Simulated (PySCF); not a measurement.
# ReCl₄ (+2): ligand-field states

What do calculations give for the ligand-field states of ReCl₄ (+2)?

Computed with PySCF 2.14.0 and routines of our own; the level stands in each step. Atoms count from 0.

## Step 1: The starting structure

5 atoms, charge 2, states of the metal's open shell are computed; geometry from: model geometry, bond lengths from ionic radii.

## Step 2: Ligand-field states: state-averaged CASSCF

What the job is given:

```
{"job": {"kind": "lf", "basis": {"metal": "x2c-TZVPall", "ligand": "x2c-SVPall"}, "nevpt": true}, "charge": 2, "metal": "Re", "open_shell": "d1"}
Re     0.000000     0.000000     0.000000
Cl     1.235529     1.235529     1.235530
Cl    -1.235529    -1.235529     1.235530
Cl    -1.235529     1.235529    -1.235530
Cl     1.235529    -1.235529    -1.235530
```

Method: state-averaged CASSCF of the metal d shell, SC-NEVPT2 on the averaged canonical orbitals, state-interaction spin-orbit coupling.

Command:

```sh
> OMP_NUM_THREADS=1 python lf_run.py task.json out
```

One launch serves the whole session: the jobs run in the order shown.

Output:

```text
basis functions 153, electrons 141, active (1e, 5o)
stage 1: DIIS on the effective Fock matrix, level shift 0.30
cycle   1  E = -18532.1257431403  dE = -1.853e+04  max|g| = 1.872e+00
cycle   2  E = -18532.4227271485  dE = -2.970e-01  max|g| = 5.750e-01
cycle   3  E = -18529.1561292072  dE =  3.267e+00  max|g| = 1.140e+00
cycle   4  E = -18529.3533687558  dE = -1.972e-01  max|g| = 9.765e-01
cycle   5  E = -18530.5091287880  dE = -1.156e+00  max|g| = 4.234e-01
cycle   6  E = -18531.2786752363  dE = -7.695e-01  max|g| = 8.508e-01
cycle   7  E = -18531.9213675206  dE = -6.427e-01  max|g| = 7.607e-01
cycle   8  E = -18532.2727143603  dE = -3.513e-01  max|g| = 5.260e-01
cycle   9  E = -18532.4368690737  dE = -1.642e-01  max|g| = 4.004e-01
cycle  10  E = -18532.5067980824  dE = -6.993e-02  max|g| = 2.883e-01
cycle  11  E = -18532.5572725548  dE = -5.047e-02  max|g| = 1.174e-01
cycle  12  E = -18532.5636562357  dE = -6.384e-03  max|g| = 6.553e-02
cycle  13  E = -18532.5622034295  dE =  1.453e-03  max|g| = 9.036e-02
cycle  14  E = -18532.5642581950  dE = -2.055e-03  max|g| = 6.533e-02
cycle  15  E = -18532.5659632401  dE = -1.705e-03  max|g| = 3.577e-02
stage 2: quasi-Newton rotations from the point of smallest gradient
cycle  18  E = -18532.5666637620  dE = -7.005e-04  max|g| = 8.452e-03
cycle  19  E = -18532.5667316793  dE = -6.792e-05  max|g| = 1.977e-03
cycle  20  E = -18532.5667375691  dE = -5.890e-06  max|g| = 8.620e-04
cycle  21  E = -18532.5667381881  dE = -6.190e-07  max|g| = 2.508e-04
cycle  22  E = -18532.5667383281  dE = -1.400e-07  max|g| = 1.094e-04
cycle  23  E = -18532.5667383566  dE = -2.850e-08  max|g| = 3.551e-05
cycle  24  E = -18532.5667383584  dE = -1.768e-09  max|g| = 7.023e-06
converged average energy = -18532.5667383584

 mult deg   label        CASSCF/cm-1   NEVPT2/cm-1
   2   2   2E                  0.0           0.0
   2   3   2T2             14795.4       12502.9

spin-orbit levels / cm-1
      0.00  x4  2E 0.95 2T2 0.05
  13345.07  x2  2T2 0.95 2E 0.05
  13345.09  x2  2T2 0.95 2E 0.05
  13828.21  x2  2T2 1.00
```

It took 17 s on 1 thread of Arm Neoverse V2, shared host; peak memory 0.42 GiB.

Warnings kept with the result: an active orbital is not mainly the metal shell.

An active orbital is only 54 % metal, under the run's own bar for a metal shell, so levels, ζ, ground spin and magnetism of this run may not be those of the metal's shell and are not read here.

## Step 3: Ligand-field states: state-averaged CASSCF (angle to the S4 axis at 45°)

What the job is given:

```
{"job": {"kind": "lf", "basis": {"metal": "x2c-TZVPall", "ligand": "x2c-SVPall"}, "nevpt": true, "reuse": true}, "charge": 2, "metal": "Re", "open_shell": "d1"}
Re     0.000000     0.000000     0.000000
Cl     1.070000     1.070000     1.513209
Cl    -1.070000    -1.070000     1.513209
Cl    -1.070000     1.070000    -1.513209
Cl     1.070000    -1.070000    -1.513209
```

With the program's defaults for keys left out, this is: state-averaged CASSCF of the metal d shell, SC-NEVPT2 on the averaged canonical orbitals, state-interaction spin-orbit coupling.

Output:

```text
basis functions 153, electrons 141, active (1e, 5o)
start from the orbitals of the previous structure
stage 1: DIIS on the effective Fock matrix, level shift 0.30
cycle   1  E = -18528.0538839219  dE = -1.853e+04  max|g| = 9.543e+01
cycle   2  E = -18532.1523817372  dE = -4.098e+00  max|g| = 9.473e-01
cycle   3  E = -18532.4727052368  dE = -3.203e-01  max|g| = 2.748e-01
cycle   4  E = -18532.5020887259  dE = -2.938e-02  max|g| = 1.781e-01
cycle   5  E = -18532.5256533809  dE = -2.356e-02  max|g| = 5.697e-02
cycle   6  E = -18532.5296597855  dE = -4.006e-03  max|g| = 2.125e-02
cycle   7  E = -18532.5303988066  dE = -7.390e-04  max|g| = 1.131e-02
cycle   8  E = -18532.5306395111  dE = -2.407e-04  max|g| = 5.575e-03
cycle   9  E = -18532.5307050568  dE = -6.555e-05  max|g| = 3.334e-03
cycle  10  E = -18532.5307240509  dE = -1.899e-05  max|g| = 1.991e-03
cycle  11  E = -18532.5307297827  dE = -5.732e-06  max|g| = 1.124e-03
cycle  12  E = -18532.5307315627  dE = -1.780e-06  max|g| = 7.180e-04
cycle  13  E = -18532.5307321150  dE = -5.524e-07  max|g| = 5.114e-04
cycle  14  E = -18532.5307323487  dE = -2.336e-07  max|g| = 3.688e-04
cycle  15  E = -18532.5307324461  dE = -9.743e-08  max|g| = 2.567e-04
cycle  16  E = -18532.5307324882  dE = -4.212e-08  max|g| = 1.912e-04
cycle  17  E = -18532.5307325098  dE = -2.162e-08  max|g| = 1.346e-04
cycle  18  E = -18532.5307325207  dE = -1.084e-08  max|g| = 8.416e-05
cycle  19  E = -18532.5307325260  dE = -5.362e-09  max|g| = 5.900e-05
cycle  20  E = -18532.5307325287  dE = -2.634e-09  max|g| = 4.780e-05
cycle  21  E = -18532.5307325301  dE = -1.401e-09  max|g| = 3.436e-05
cycle  22  E = -18532.5307325308  dE = -7.203e-10  max|g| = 2.324e-05
cycle  23  E = -18532.5307325312  dE = -3.820e-10  max|g| = 1.610e-05
cycle  24  E = -18532.5307325314  dE = -1.928e-10  max|g| = 1.171e-05
cycle  25  E = -18532.5307325314  dE = -5.821e-11  max|g| = 8.847e-06
converged average energy = -18532.5307325314

 mult deg   label        CASSCF/cm-1   NEVPT2/cm-1
   2   1   2B1                 0.0           0.0
   2   1   2A1              2109.4         438.4
   2   1   2B2              7564.8        5747.0
   2   2   2E              21222.3       17772.1

spin-orbit levels / cm-1
      0.00  x2  2B1 0.88 2B2 0.11
    966.21  x2  2A1 0.98
   7513.38  x2  2B2 0.89 2B1 0.11
  18793.86  x2  2E 0.98
  19233.98  x2  2E 0.99
```

Run time: 13 s. Hardware: 1 thread of Arm Neoverse V2, shared host; peak memory 0.43 GiB.

Warnings kept with the result: an active orbital is not mainly the metal shell.

An active orbital is only 51 % metal, under the run's own bar for a metal shell, so levels, ζ, ground spin and magnetism of this run may not be those of the metal's shell and are not read here.

## Step 4: Ligand-field states: state-averaged CASSCF (angle to the S4 axis at 50°)

What the job is given:

```
{"job": {"kind": "lf", "basis": {"metal": "x2c-TZVPall", "ligand": "x2c-SVPall"}, "nevpt": true, "reuse": true}, "charge": 2, "metal": "Re", "open_shell": "d1"}
Re     0.000000     0.000000     0.000000
Cl     1.159185     1.159185     1.375565
Cl    -1.159185    -1.159185     1.375565
Cl    -1.159185     1.159185    -1.375565
Cl     1.159185    -1.159185    -1.375565
```

Level: state-averaged CASSCF of the metal d shell, SC-NEVPT2 on the averaged canonical orbitals, state-interaction spin-orbit coupling.

Output:

```text
basis functions 153, electrons 141, active (1e, 5o)
start from the orbitals of the previous structure
stage 1: DIIS on the effective Fock matrix, level shift 0.30
cycle   1  E = -18530.9918471548  dE = -1.853e+04  max|g| = 3.919e+01
cycle   2  E = -18532.4219343412  dE = -1.430e+00  max|g| = 5.326e-01
cycle   3  E = -18532.5370586854  dE = -1.151e-01  max|g| = 1.219e-01
cycle   4  E = -18532.5407019259  dE = -3.643e-03  max|g| = 1.591e-01
cycle   5  E = -18532.5550296660  dE = -1.433e-02  max|g| = 7.447e-02
cycle   6  E = -18532.5587838890  dE = -3.754e-03  max|g| = 1.755e-02
cycle   7  E = -18532.5590313429  dE = -2.475e-04  max|g| = 1.172e-02
cycle   8  E = -18532.5591446847  dE = -1.133e-04  max|g| = 4.835e-03
cycle   9  E = -18532.5591693534  dE = -2.467e-05  max|g| = 1.873e-03
cycle  10  E = -18532.5591758372  dE = -6.484e-06  max|g| = 1.053e-03
cycle  11  E = -18532.5591776715  dE = -1.834e-06  max|g| = 7.135e-04
cycle  12  E = -18532.5591783027  dE = -6.312e-07  max|g| = 4.550e-04
cycle  13  E = -18532.5591785077  dE = -2.050e-07  max|g| = 3.248e-04
cycle  14  E = -18532.5591785964  dE = -8.874e-08  max|g| = 2.091e-04
cycle  15  E = -18532.5591786306  dE = -3.414e-08  max|g| = 1.505e-04
cycle  16  E = -18532.5591786474  dE = -1.681e-08  max|g| = 1.061e-04
cycle  17  E = -18532.5591786555  dE = -8.062e-09  max|g| = 7.670e-05
cycle  18  E = -18532.5591786595  dE = -4.031e-09  max|g| = 5.634e-05
cycle  19  E = -18532.5591786616  dE = -2.125e-09  max|g| = 3.983e-05
cycle  20  E = -18532.5591786627  dE = -1.084e-09  max|g| = 2.934e-05
cycle  21  E = -18532.5591786633  dE = -5.930e-10  max|g| = 2.134e-05
cycle  22  E = -18532.5591786636  dE = -3.129e-10  max|g| = 1.554e-05
cycle  23  E = -18532.5591786638  dE = -1.528e-10  max|g| = 1.159e-05
cycle  24  E = -18532.5591786638  dE = -8.004e-11  max|g| = 8.634e-06
converged average energy = -18532.5591786638

 mult deg   label        CASSCF/cm-1   NEVPT2/cm-1
   2   1   2B1                 0.0           0.0
   2   1   2A1              1488.9         908.6
   2   1   2B2             11178.5        9199.1
   2   2   2E              18005.6       15213.2

spin-orbit levels / cm-1
      0.00  x2  2B1 0.94 2B2 0.05
   1087.46  x2  2A1 0.96 2E 0.04
  10433.82  x2  2B2 0.95 2B1 0.05
  16088.95  x2  2E 0.96 2A1 0.04
  16445.27  x2  2E 0.99
```

Wall time 13 s (1 thread of Arm Neoverse V2, shared host); peak memory 0.43 GiB.

Warnings kept with the result: an active orbital is not mainly the metal shell.

An active orbital is only 52 % metal, under the run's own bar for a metal shell, so levels, ζ, ground spin and magnetism of this run may not be those of the metal's shell and are not read here.

## Step 5: Ligand-field states: state-averaged CASSCF (angle to the S4 axis at 60°)

What the job is given:

```
{"job": {"kind": "lf", "basis": {"metal": "x2c-TZVPall", "ligand": "x2c-SVPall"}, "nevpt": true, "reuse": true}, "charge": 2, "metal": "Re", "open_shell": "d1"}
Re     0.000000     0.000000     0.000000
Cl     1.310477     1.310477     1.070000
Cl    -1.310477    -1.310477     1.070000
Cl    -1.310477     1.310477    -1.070000
Cl     1.310477    -1.310477    -1.070000
```

Level: state-averaged CASSCF of the metal d shell, SC-NEVPT2 on the averaged canonical orbitals, state-interaction spin-orbit coupling.

Output:

```text
basis functions 153, electrons 141, active (1e, 5o)
start from the orbitals of the previous structure
stage 1: DIIS on the effective Fock matrix, level shift 0.30
cycle   1  E = -18528.2958195382  dE = -1.853e+04  max|g| = 5.954e+01
cycle   2  E = -18532.1599327077  dE = -3.864e+00  max|g| = 6.375e-01
cycle   3  E = -18532.4926827635  dE = -3.328e-01  max|g| = 2.097e-01
cycle   4  E = -18532.5350742248  dE = -4.239e-02  max|g| = 1.389e-01
cycle   5  E = -18532.5540083972  dE = -1.893e-02  max|g| = 4.519e-02
cycle   6  E = -18532.5573385216  dE = -3.330e-03  max|g| = 2.860e-02
cycle   7  E = -18532.5582635389  dE = -9.250e-04  max|g| = 1.207e-02
cycle   8  E = -18532.5585810485  dE = -3.175e-04  max|g| = 8.534e-03
cycle   9  E = -18532.5586979546  dE = -1.169e-04  max|g| = 4.476e-03
cycle  10  E = -18532.5587324445  dE = -3.449e-05  max|g| = 3.023e-03
cycle  11  E = -18532.5587438111  dE = -1.137e-05  max|g| = 2.077e-03
cycle  12  E = -18532.5587483875  dE = -4.576e-06  max|g| = 1.435e-03
cycle  13  E = -18532.5587501917  dE = -1.804e-06  max|g| = 1.079e-03
cycle  14  E = -18532.5587511208  dE = -9.290e-07  max|g| = 7.541e-04
cycle  15  E = -18532.5587515369  dE = -4.161e-07  max|g| = 5.555e-04
cycle  16  E = -18532.5587517626  dE = -2.257e-07  max|g| = 4.170e-04
cycle  17  E = -18532.5587518731  dE = -1.105e-07  max|g| = 3.194e-04
cycle  18  E = -18532.5587519396  dE = -6.655e-08  max|g| = 2.443e-04
cycle  19  E = -18532.5587519799  dE = -4.030e-08  max|g| = 1.868e-04
cycle  20  E = -18532.5587520036  dE = -2.363e-08  max|g| = 1.419e-04
cycle  21  E = -18532.5587520163  dE = -1.275e-08  max|g| = 1.110e-04
cycle  22  E = -18532.5587520237  dE = -7.421e-09  max|g| = 8.388e-05
cycle  23  E = -18532.5587520281  dE = -4.322e-09  max|g| = 6.544e-05
cycle  24  E = -18532.5587520307  dE = -2.674e-09  max|g| = 5.165e-05
cycle  25  E = -18532.5587520323  dE = -1.561e-09  max|g| = 3.941e-05
cycle  26  E = -18532.5587520332  dE = -9.532e-10  max|g| = 3.037e-05
cycle  27  E = -18532.5587520338  dE = -5.748e-10  max|g| = 2.287e-05
cycle  28  E = -18532.5587520341  dE = -3.274e-10  max|g| = 1.717e-05
cycle  29  E = -18532.5587520344  dE = -2.110e-10  max|g| = 1.287e-05
cycle  30  E = -18532.5587520345  dE = -1.019e-10  max|g| = 9.562e-06
converged average energy = -18532.5587520345

 mult deg   label        CASSCF/cm-1   NEVPT2/cm-1
   2   1   2A1                 0.0           0.0
   2   1   2B1              2322.0        2155.8
   2   2   2E              13478.6       11494.3
   2   1   2B2             21563.9       18681.0

spin-orbit levels / cm-1
      0.00  x2  2A1 0.95 2E 0.05
   2233.05  x2  2B1 0.96
  12397.26  x2  2E 0.95 2A1 0.05
  12801.52  x2  2E 0.97
  19643.86  x2  2B2 0.98
```

It took 16 s on 1 thread of Arm Neoverse V2, shared host; peak memory 0.43 GiB.

Warnings kept with the result: an active orbital is not mainly the metal shell.

An active orbital is only 51 % metal, under the run's own bar for a metal shell, so levels, ζ, ground spin and magnetism of this run may not be those of the metal's shell and are not read here.

## Step 6: Ligand-field states: state-averaged CASSCF (angle to the S4 axis at 65°)

What the job is given:

```
{"job": {"kind": "lf", "basis": {"metal": "x2c-TZVPall", "ligand": "x2c-SVPall"}, "nevpt": true, "reuse": true}, "charge": 2, "metal": "Re", "open_shell": "d1"}
Re     0.000000     0.000000     0.000000
Cl     1.371433     1.371433     0.904403
Cl    -1.371433    -1.371433     0.904403
Cl    -1.371433     1.371433    -0.904403
Cl     1.371433    -1.371433    -0.904403
```

Method: state-averaged CASSCF of the metal d shell, SC-NEVPT2 on the averaged canonical orbitals, state-interaction spin-orbit coupling.

Output:

```text
basis functions 153, electrons 141, active (1e, 5o)
start from the orbitals of the previous structure
stage 1: DIIS on the effective Fock matrix, level shift 0.30
cycle   1  E = -18531.0816854384  dE = -1.853e+04  max|g| = 4.509e+01
cycle   2  E = -18532.4095395825  dE = -1.328e+00  max|g| = 4.387e-01
cycle   3  E = -18532.5186489654  dE = -1.091e-01  max|g| = 1.333e-01
cycle   4  E = -18532.5280407410  dE = -9.392e-03  max|g| = 1.070e-01
cycle   5  E = -18532.5361187126  dE = -8.078e-03  max|g| = 4.092e-02
cycle   6  E = -18532.5378136422  dE = -1.695e-03  max|g| = 1.269e-02
cycle   7  E = -18532.5380624597  dE = -2.488e-04  max|g| = 8.093e-03
cycle   8  E = -18532.5381604999  dE = -9.804e-05  max|g| = 3.822e-03
cycle   9  E = -18532.5381888442  dE = -2.834e-05  max|g| = 2.231e-03
cycle  10  E = -18532.5381979950  dE = -9.151e-06  max|g| = 1.660e-03
cycle  11  E = -18532.5382016669  dE = -3.672e-06  max|g| = 1.159e-03
cycle  12  E = -18532.5382030917  dE = -1.425e-06  max|g| = 8.356e-04
cycle  13  E = -18532.5382037516  dE = -6.599e-07  max|g| = 5.982e-04
cycle  14  E = -18532.5382040753  dE = -3.237e-07  max|g| = 4.315e-04
cycle  15  E = -18532.5382042052  dE = -1.300e-07  max|g| = 3.388e-04
cycle  16  E = -18532.5382042825  dE = -7.725e-08  max|g| = 2.621e-04
cycle  17  E = -18532.5382043271  dE = -4.467e-08  max|g| = 2.095e-04
cycle  18  E = -18532.5382043532  dE = -2.601e-08  max|g| = 1.713e-04
cycle  19  E = -18532.5382043697  dE = -1.655e-08  max|g| = 1.344e-04
cycle  20  E = -18532.5382043800  dE = -1.025e-08  max|g| = 1.068e-04
cycle  21  E = -18532.5382043867  dE = -6.770e-09  max|g| = 8.658e-05
cycle  22  E = -18532.5382043910  dE = -4.278e-09  max|g| = 6.966e-05
cycle  23  E = -18532.5382043937  dE = -2.721e-09  max|g| = 5.799e-05
cycle  24  E = -18532.5382043955  dE = -1.794e-09  max|g| = 4.777e-05
cycle  25  E = -18532.5382043967  dE = -1.150e-09  max|g| = 3.769e-05
cycle  26  E = -18532.5382043974  dE = -7.676e-10  max|g| = 3.066e-05
cycle  27  E = -18532.5382043980  dE = -5.166e-10  max|g| = 2.501e-05
cycle  28  E = -18532.5382043983  dE = -3.383e-10  max|g| = 2.074e-05
cycle  29  E = -18532.5382043985  dE = -2.437e-10  max|g| = 1.701e-05
cycle  30  E = -18532.5382043987  dE = -1.601e-10  max|g| = 1.356e-05
cycle  31  E = -18532.5382043988  dE = -9.459e-11  max|g| = 1.056e-05
cycle  32  E = -18532.5382043989  dE = -6.548e-11  max|g| = 8.251e-06
converged average energy = -18532.5382043989

 mult deg   label        CASSCF/cm-1   NEVPT2/cm-1
   2   1   2A1                 0.0           0.0
   2   1   2B1              4819.6        4945.9
   2   2   2E              12622.5       11318.1
   2   1   2B2             28756.2       25752.0

spin-orbit levels / cm-1
      0.00  x2  2A1 0.95 2E 0.05
   4973.13  x2  2B1 0.94 2E 0.05
  12162.71  x2  2E 0.95 2A1 0.05
  12813.37  x2  2E 0.95 2B1 0.05
  26656.72  x2  2B2 0.99
```

Wall time 16 s (1 thread of Arm Neoverse V2, shared host); peak memory 0.43 GiB.

Warnings kept with the result: an active orbital is not mainly the metal shell.

An active orbital is only 50 % metal, under the run's own bar for a metal shell, so levels, ζ, ground spin and magnetism of this run may not be those of the metal's shell and are not read here.

## Step 7: Ligand-field states: state-averaged CASSCF (angle to the S4 axis at 72°)

What the job is given:

```
{"job": {"kind": "lf", "basis": {"metal": "x2c-TZVPall", "ligand": "x2c-SVPall"}, "nevpt": true, "reuse": true}, "charge": 2, "metal": "Re", "open_shell": "d1"}
Re     0.000000     0.000000     0.000000
Cl     1.439147     1.439147     0.661296
Cl    -1.439147    -1.439147     0.661296
Cl    -1.439147     1.439147    -0.661296
Cl     1.439147    -1.439147    -0.661296
```

Method: state-averaged CASSCF of the metal d shell, SC-NEVPT2 on the averaged canonical orbitals, state-interaction spin-orbit coupling.

Output:

```text
basis functions 153, electrons 141, active (1e, 5o)
start from the orbitals of the previous structure
stage 1: DIIS on the effective Fock matrix, level shift 0.30
cycle   1  E = -18529.6875452591  dE = -1.853e+04  max|g| = 7.630e+01
cycle   2  E = -18532.2569030710  dE = -2.569e+00  max|g| = 6.321e-01
cycle   3  E = -18532.4525457811  dE = -1.956e-01  max|g| = 1.969e-01
cycle   4  E = -18531.7018738741  dE =  7.507e-01  max|g| = 4.399e-01
cycle   5  E = -18531.7612246615  dE = -5.935e-02  max|g| = 3.697e-01
cycle   6  E = -18531.8264428920  dE = -6.522e-02  max|g| = 2.366e-01
cycle   7  E = -18531.9185442105  dE = -9.210e-02  max|g| = 2.775e-01
cycle   8  E = -18532.0257863937  dE = -1.072e-01  max|g| = 2.609e-01
cycle   9  E = -18532.0946971133  dE = -6.891e-02  max|g| = 1.981e-01
cycle  10  E = -18532.1358568465  dE = -4.116e-02  max|g| = 1.822e-01
...
cycle  33  E = -18532.4920863919  dE = -4.812e-03  max|g| = 1.827e-02
cycle  34  E = -18532.4930392127  dE = -9.528e-04  max|g| = 6.353e-03
cycle  35  E = -18532.4931647633  dE = -1.256e-04  max|g| = 3.477e-03
cycle  36  E = -18532.4932012055  dE = -3.644e-05  max|g| = 1.292e-03
cycle  37  E = -18532.4932074722  dE = -6.267e-06  max|g| = 5.770e-04
cycle  38  E = -18532.4932089067  dE = -1.435e-06  max|g| = 3.668e-04
cycle  39  E = -18532.4932093561  dE = -4.494e-07  max|g| = 1.711e-04
cycle  40  E = -18532.4932094457  dE = -8.961e-08  max|g| = 9.288e-05
cycle  41  E = -18532.4932094647  dE = -1.903e-08  max|g| = 3.678e-05
cycle  42  E = -18532.4932094676  dE = -2.859e-09  max|g| = 1.341e-05
cycle  43  E = -18532.4932094683  dE = -7.312e-10  max|g| = 6.775e-06
converged average energy = -18532.4932094683

 mult deg   label        CASSCF/cm-1   NEVPT2/cm-1
   2   1   2A1                 0.0           0.0
   2   1   2B1              8342.9        9609.9
   2   2   2E              11975.5       12223.2
   2   1   2B2             39449.6       37120.8

spin-orbit levels / cm-1
      0.00  x2  2A1 0.95 2E 0.05
   9289.26  x2  2B1 0.84 2E 0.15
  12807.39  x2  2E 0.95 2A1 0.05
  14169.55  x2  2E 0.85 2B1 0.15
  37925.36  x2  2B2 0.99
```

It took 20 s on 1 thread of Arm Neoverse V2, shared host; peak memory 0.43 GiB.

Warnings kept with the result: an active orbital is not mainly the metal shell.

An active orbital is only 49 % metal, under the run's own bar for a metal shell, so levels, ζ, ground spin and magnetism of this run may not be those of the metal's shell and are not read here.

(Continued in part 2 of 2.)
